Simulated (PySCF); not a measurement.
# SnO (tin(ii) oxide) at M06-2X/STO-6G

What is the vertical ionisation energy of SnO (tin(ii) oxide) at M06-2X/STO-6G? The job is set up through a Python script.

The results are computed with PySCF 2.14.0.

15 further runs of the same task are left out: 6 that didn't finish, 9 set aside as unsound or not needed.

### Step 1. Starting point

SnO: 2 atoms, total charge 0, spin state singlet. As SMILES, `[O]=[Sn]`. Geometry: a GFN2-xTB relaxation, a rough one for these elements and not checked as a minimum.

Bond lengths: O1–Sn2 1.804 Å.

### Step 2. The energy at M06-2X/STO-6G

run.py reads:

```python
from pyscf import gto, dft

molecule = gto.M(
    atom='O 0.000000 0.000000 0.000000; Sn 0.000000 0.000000 1.803580',
    charge=0,
    max_memory=1860,
    verbose=3,
    basis='sto-6g',
    spin=0,
)

ks = dft.RKS(molecule)
ks.xc = 'm06-2x'
ks.grids.level = 5
ks.conv_tol = 1e-10
ks.kernel()
if not ks.converged:
    ks = ks.newton().run(ks.mo_coeff, ks.mo_occ)

e_tot = ks.e_tot
print(f'total energy: {e_tot:.8f} hartree')
```

On the command line:

```bash
$ OMP_NUM_THREADS=1 python run.py
```

Log:

```text
converged SCF energy = -6071.50745264661
total energy: -6071.50745265 hartree
```

It took 5.4 s on 1 thread of Arm Neoverse V1, shared host; peak memory 0.23 GiB.

### Step 3. The doublet cation, same level

geometry.xyz reads:

```xyz
2

O      0.000000     0.000000     0.000000
Sn     0.000000     0.000000     1.803580
```

calc.py reads:

```python
from pyscf import gto, dft

mol = gto.Mole()
mol.atom = 'geometry.xyz'
mol.max_memory = 1860
mol.spin = 1
mol.charge = 1
mol.basis = 'sto-6g'
mol.verbose = 3
mol.build()

mf = dft.UKS(mol)
mf.xc = 'm06-2x'
mf.conv_tol = 1e-10
mf.grids.level = 5
mf.kernel()
if not mf.converged:
    mf = mf.newton().run(mf.mo_coeff, mf.mo_occ)

energy = mf.e_tot
print('E(%s) = %.9f' % ('M06-2X', energy))
```

On the command line:

```bash
$ OMP_NUM_THREADS=1 python calc.py
```

Log:

```text
WARN: HOMO -0.586060785026407 >= LUMO -0.586060785026411

SCF not converged.
SCF energy = -6071.25754051332 after 50 cycles  <S^2> = 0.86949293  2S+1 = 2.1161219
converged SCF energy = -6071.25939545676  <S^2> = 0.81511266  2S+1 = 2.0640859
E(M06-2X) = -6071.259395457
```

Run time: 53 s. Hardware: 1 thread of Arm Neoverse V1, shared host; peak memory 0.38 GiB.

### Step 4. Outcome

At M06-2X/STO-6G:

| quantity | value |
| --- | --- |
| singlet SnO: total energy | -6071.50745 Eh |
| singlet SnO: dipole moment | 1.08 D |
| singlet SnO: HOMO energy | -4.79 eV |
| singlet SnO: LUMO energy | 2.81 eV |
| singlet SnO: HOMO–LUMO gap | 7.60 eV |
| doublet cation: total energy | -6071.25940 Eh |
| doublet cation: HOMO energy (highest over α and β) | -14.07 eV |
| doublet cation: LUMO energy (lowest over α and β) | -8.54 eV |
| doublet cation: ⟨S²⟩ | 0.815 |
| vertical ionisation energy (to the doublet cation) | 6.750 eV |

In words: The vertical ionisation energy comes to 6.75 eV (651 kJ/mol). −ε(HOMO) before ionisation, 4.79 eV, is 1.96 eV below this ionisation energy. In a minimal basis such a difference can be off by several eV, whatever the method. Relativity is left out (singlet SnO) although the molecule holds a heavy atom. Relativity is left out (doublet cation) although the molecule holds a heavy atom.
